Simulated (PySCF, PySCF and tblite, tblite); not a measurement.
**C₅H₆NOS+: a path driven as rotation about a bond, and NMR exchange**

Aim: the barrier and rate of rotation about a bond in C₅H₆NOS+ (`COc1cc[s+]cn1`), and what it does to NMR lines.

Programs: PySCF 2.14.0 with density-fitted response routines of our own, and tblite 0.8.0. All values are computed, except where a source is named. Atoms count from 0 throughout.

## (1) The starting structure

14 atoms, charge 1, multiplicity 1; geometry from: force field or distance geometry start.

Bonds of the start (Å): C0–H10 1.10, C0–H8 1.10, C0–H9 1.10, C0–O1 1.41, C2–C3 1.38, C2–N7 1.37, C3–C4 1.39, C3–H11 1.09, C4–H12 1.08, C4–S5 1.77, C6–H13 1.08, C6–N7 1.34, O1–C2 1.40, S5–C6 1.76.

## (2) GFN2-xTB relaxation, start minimum

What the job is given:

```
{"job": {"xc": "GFN2-xTB", "basis": "xTB", "kind": "relax"}, "charge": 1, "multiplicity": 1}
C     -2.340100    -0.154300    -0.439800
O     -1.189000    -0.966300    -0.444600
C     -0.041200    -0.317200     0.030600
C      1.093700    -1.097600     0.027100
C      2.317100    -0.618900     0.472200
S      2.529800     1.043800     1.034100
C      0.898100     1.689400     0.866600
N     -0.155800     0.987900     0.414800
H     -2.603800     0.171100     0.575300
H     -3.183400    -0.757200    -0.811800
H     -2.232400     0.703300    -1.113100
H      1.019000    -2.138200    -0.303100
H      3.186400    -1.260900     0.468200
H      0.701000     2.714700     1.146600
```

Started as:

```
$ OMP_NUM_THREADS=1 python ens_run.py task.json out
```

One launch serves the whole session.

Output:

```text
step      E/eV     max force
  0    -640.00280    3.902
  1    -640.39654    1.537
  2    -640.46972    0.902
  3    -640.51253    0.477
  4    -640.53035    0.316
  5    -640.54357    0.276
  6    -640.55260    0.178
  7    -640.55675    0.130
  8    -640.55837    0.104
  9    -640.55941    0.089
 10    -640.56022    0.105
 11    -640.56091    0.062
 12    -640.56145    0.058
 13    -640.56181    0.045
 14    -640.56200    0.037
 15    -640.56212    0.028
 16    -640.56221    0.038
 17    -640.56230    0.036
 18    -640.56237    0.022
 19    -640.56242    0.020
 20    -640.56246    0.019
 21    -640.56250    0.021
 22    -640.56256    0.020
 23    -640.56261    0.018
 24    -640.56266    0.018
 25    -640.56271    0.023
 26    -640.56275    0.022
 27    -640.56280    0.019
 28    -640.56283    0.015
 29    -640.56285    0.013
 30    -640.56286    0.011
 31    -640.56287    0.007
 32    -640.56287    0.006
 33    -640.56287    0.003
 34    -640.56287    0.003
```

Relaxing gained 0.560 eV and moved the atoms by 0.06 Å on average (rms).

## (3) Relaxed scan, rotation

What the job is given:

```
{"job": {"xc": "GFN2-xTB", "basis": "xTB", "coordinate": [["t", [3, 2, 1, 0], 0.5], ["t", [7, 2, 1, 0], 0.5]], "kind": "drive"}, "charge": 1, "multiplicity": 1}
C     -2.382167    -0.138438    -0.442563
O     -1.164712    -0.878471    -0.401208
C     -0.082436    -0.319518     0.017551
C      1.111811    -1.098767     0.042009
C      2.293083    -0.592161     0.469509
S      2.510000     1.018005     1.026135
C      0.905031     1.609560     0.846272
N     -0.113159     0.966905     0.413762
H     -2.654210     0.207134     0.555840
H     -3.133187    -0.825458    -0.825676
H     -2.282810     0.725350    -1.101532
H      1.042377    -2.122642    -0.296516
H      3.190126    -1.194498     0.483116
H      0.759574     2.642526     1.136492
```

Output:

```text
point  coordinate     E/eV
  0    104.200     -640.52257
  1    118.600     -640.40654
  2    133.200     -640.22945
  3    148.100     -640.01763
  4    163.500     -639.81502
  5    179.800     -639.70443
  6    196.000     -639.76437
  7    211.500     -639.92189
  8    226.300     -640.08733
  9    241.000     -640.22258
 10    255.500     -640.31087
 11    269.900     -640.33933
```

The highest point is number 5, 18.9 kcal/mol above the first.

## (4) Nudged elastic band, leg 1

The job, as its differences from that of step 3:

```diff
@@ -1,2 +1,2 @@
-{"job": {"xc": "GFN2-xTB", "basis": "xTB", "coordinate": [["t", [3, 2, 1, 0], 0.5], ["t", [7, 2, 1, 0], 0.5]], "kind": "drive"}, "charge": 1, "multiplicity": 1}
+{"job": {"xc": "GFN2-xTB", "basis": "xTB", "kind": "neb"}, "charge": 1, "multiplicity": 1}
 C     -2.382167    -0.138438    -0.442563
```

Output:

```text
image   E - E0 / eV
  0       0.0000
  1       0.0959
  2       0.4198
  3       0.8599
  4       0.5594
  5       0.2995
  6       0.2213
```

The highest point is number 3, 19.8 kcal/mol above the first.

## (5) Saddle search, leg 1

What the job is given:

```
{"job": {"xc": "GFN2-xTB", "basis": "xTB", "kind": "saddle"}, "charge": 1, "multiplicity": 1}
C     -2.360588    -0.376701    -0.755698
O     -1.434759    -0.457170     0.346313
C     -0.198029    -0.045484     0.330459
C      0.857756    -0.900156    -0.075946
C      2.171457    -0.543811     0.023904
S      2.714722     0.942278     0.658059
C      1.196602     1.683176     1.016658
N      0.038594     1.180837     0.825139
H     -3.238105     0.161742    -0.399818
H     -2.638398    -1.388018    -1.053251
H     -1.915449     0.154724    -1.595311
H      0.591326    -1.874204    -0.461602
H      2.955091    -1.213343    -0.304207
H      1.259779     2.676128     1.445300
```

Output:

```text
step      E/eV     max force
  0    -639.70296   0.0716
  1    -639.70434   0.0600
  2    -639.70489   0.0307
  3    -639.70616   0.0753
  4    -639.70593   0.0109
  5    -639.70789   0.0732
  6    -639.70668   0.0139
  7    -639.70759   0.0202
  8    -639.70865   0.0226
  9    -639.70985   0.0239
 10    -639.71118   0.0254
 11    -639.71265   0.0234
 12    -639.71487   0.0340
 13    -639.71731   0.0398
 14    -639.71996   0.0415
 15    -639.72279   0.0428
 16    -639.72576   0.0352
 17    -639.72994   0.0577
 18    -639.73428   0.0685
 19    -639.73867   0.0694
 20    -639.74294   0.0693
 21    -639.74868   0.0676
 22    -639.75449   0.1868
 23    -639.75181   0.0368
 24    -639.75543   0.0610
 25    -639.75851   0.0845
 26    -639.76159   0.0477
 27    -639.76439   0.1358
 28    -639.76310   0.0321
 29    -639.76467   0.0427
 30    -639.76599   0.0579
 31    -639.76724   0.0300
 32    -639.76794   0.0739
 33    -639.76773   0.0184
 34    -639.76812   0.0290
 35    -639.76831   0.0226
 36    -639.76834   0.0010
lowest wavenumbers (cm-1): -263.8 62.5 152.4 173.7 276.9 341.0
```

Point group C1; 1 imaginary mode, 264i cm⁻¹, carried by O1, C0, C3. Steps downhill from it reached both ends.

## (6) Shieldings, start: PBE0/pcSseg-1

What the job is given:

```
{"job": {"kind": "nmr", "xc": "PBE0", "basis": "pcSseg-1", "pop": false}, "charge": 1, "multiplicity": 1}
C     -2.382167    -0.138438    -0.442563
O     -1.164712    -0.878471    -0.401208
C     -0.082436    -0.319518     0.017551
C      1.111811    -1.098767     0.042009
C      2.293083    -0.592161     0.469509
S      2.510000     1.018005     1.026135
C      0.905031     1.609560     0.846272
N     -0.113159     0.966905     0.413762
H     -2.654210     0.207134     0.555840
H     -3.133187    -0.825458    -0.825676
H     -2.282810     0.725350    -1.101532
H      1.042377    -2.122642    -0.296516
H      3.190126    -1.194498     0.483116
H      0.759574     2.642526     1.136492
```

Output:

```text
coarse grid: 12928 points
cycle   1  E = -721.3329954870  dE =  1.842e+00  |g| = 5.701e-01  |ddm| = 3.646e+00
cycle   2  E = -721.2091415050  dE =  1.239e-01  |g| = 9.784e-01  |ddm| = 1.065e+00
cycle   3  E = -721.3939912003  dE = -1.848e-01  |g| = 1.767e-01  |ddm| = 7.280e-01
cycle   4  E = -721.4002938191  dE = -6.303e-03  |g| = 6.000e-02  |ddm| = 1.894e-01
cycle   5  E = -721.4010697451  dE = -7.759e-04  |g| = 2.059e-02  |ddm| = 6.518e-02
cycle   6  E = -721.4011696242  dE = -9.988e-05  |g| = 7.877e-03  |ddm| = 2.423e-02
cycle   7  E = -721.4011846559  dE = -1.503e-05  |g| = 1.926e-03  |ddm| = 7.438e-03
cycle   8  E = -721.4011853795  dE = -7.236e-07  |g| = 6.008e-04  |ddm| = 1.838e-03
final grid: 122224 points
cycle   9  E = -721.4602687425  dE = -1.780e-05  |g| = 1.280e-02  |ddm| = 2.933e-02
cycle  10  E = -721.4602119553  dE =  5.679e-05  |g| = 2.125e-02  |ddm| = 2.320e-02
cycle  11  E = -721.4603009292  dE = -8.897e-05  |g| = 2.174e-03  |ddm| = 1.546e-02
cycle  12  E = -721.4603019426  dE = -1.013e-06  |g| = 3.219e-04  |ddm| = 1.714e-03
cycle  13  E = -721.4603019667  dE = -2.408e-08  |g| = 1.434e-04  |ddm| = 5.435e-04
cycle  14  E = -721.4603019715  dE = -4.862e-09  |g| = 4.936e-05  |ddm| = 1.729e-04
cycle  15  E = -721.4603019720  dE = -4.545e-10  |g| = 2.450e-05  |ddm| = 6.102e-05
converged SCF energy = -721.4603019720

GIAO shielding tensors (ppm)
atom      isotropic    diamagn.    paramagn.     s11        s22        s33       span
  0 C      124.964     245.548    -120.584     93.103    105.992    175.797     82.694
  1 O      102.120     397.633    -295.513    -58.032     85.694    278.697    336.729
  2 C       10.762     252.964    -242.202    -45.388    -33.012    110.687    156.074
  3 C       62.053     253.367    -191.314    -35.337     43.297    178.199    213.535
  4 C       19.937     260.538    -240.601   -100.226     -4.303    164.339    264.565
  5 S      218.630    1054.016    -835.386   -192.406    179.300    668.998    861.404
  6 C        2.497     255.159    -252.662   -112.723    -11.802    132.015    244.738
  7 N      -67.359     336.330    -403.688   -366.395   -121.200    285.520    651.915
  8 H       26.909      28.364      -1.455     23.274     24.892     32.560      9.286
  9 H       26.499      26.656      -0.157     22.538     25.391     31.569      9.031
 10 H       26.906      28.680      -1.774     23.277     24.884     32.558      9.281
 11 H       23.579      29.668      -6.088     19.489     23.986     27.263      7.773
 12 H       22.302      27.416      -5.115     19.040     22.210     25.656      6.616
 13 H       21.291      27.635      -6.344     17.021     20.636     26.217      9.195
```

Run time: 14 s. Hardware: 1 thread of Intel Xeon 6975P-C, shared host; peak memory 0.79 GiB.

In short: HOMO -12.98 eV, LUMO -7.63 eV.

(Continued in part 2 of 2.)
